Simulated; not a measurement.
# Si2Sb: the cost of one run

Method: DFT PBEsol, scalar-relativistic, plane waves, PAW.

5 further runs of the same task are left out: 5 set aside as unsound or not needed.

## 1. The system as given

The structure is tetragonal, space group I4/mmm (No. 139). Conventional cell: a = 3.190 Å, b = 3.190 Å, c = 7.821 Å, α = 90.00°, β = 90.00°, γ = 90.00°. Around Si (site symmetry 4mm) lie 5 Si at 2.58 to 2.62 Å and 5 Mo at 2.60 to 2.62 Å. Mo (site symmetry 4/mmm) has 10 Si at 2.60 to 2.62 Å as nearest neighbours.

As a file:

```
Si Mo
1.0
    -1.59504    1.59504    3.91069
     1.59504   -1.59504    3.91069
     1.59504    1.59504   -3.91069
Si Mo
2 1
Cartesian
  0.0000 0.0000 2.6206
  0.0000 0.0000 5.2008
  0.0000 0.0000 0.0000
```

It is the result of an earlier relaxation at this level (volume 13.27 Å³/atom; gap on the mesh: none (metal)).

## 2. Mo → Sb: the starting cell

Si2Sb starts from the relaxed positions of Si2Mo, with all lengths scaled by 0.973, a guess from tabulated radii.

## 3. Quick check of gap, pressure and forces (Si2Sb)

input.yaml reads:

```yaml
crystal:
  lattice:
    - [-1.5524520613, 1.5524520613, 3.8062873452]
    - [1.5524520613, -1.5524520613, 3.8062873452]
    - [1.5524520613, 1.5524520613, -3.8062873452]
  atoms:
    - { symbol: Si, position: [0.3350596647, 0.3350596647, 0.0] }
    - { symbol: Si, position: [0.6649403353, 0.6649403353, 0.0] }
    - { symbol: Sb, position: [0.0, 0.0, 0.0] }
basis:
  ecutwfc: 420
kpoints:
  mp_grid: { grid: [8, 8, 8] }
hamiltonian:
  xc: pbesol
scf:
  occupations: { method: gaussian, width: 0.1 }
output:
  forces: true
  stress: true
  eigenvalues: true
```

Command:

```bash
$ dft run input.yaml --threads 1 --pin off --max-ram 2560MiB --backend cpu --events-out ev --progress --plain --runs-dir out
```

**Question.** How long does this run take on 1 thread of Intel Xeon Platinum 8488C (Sapphire Rapids), shared host, and how much memory does it need?

About 1.6 s, with a peak of 0.38 GiB.
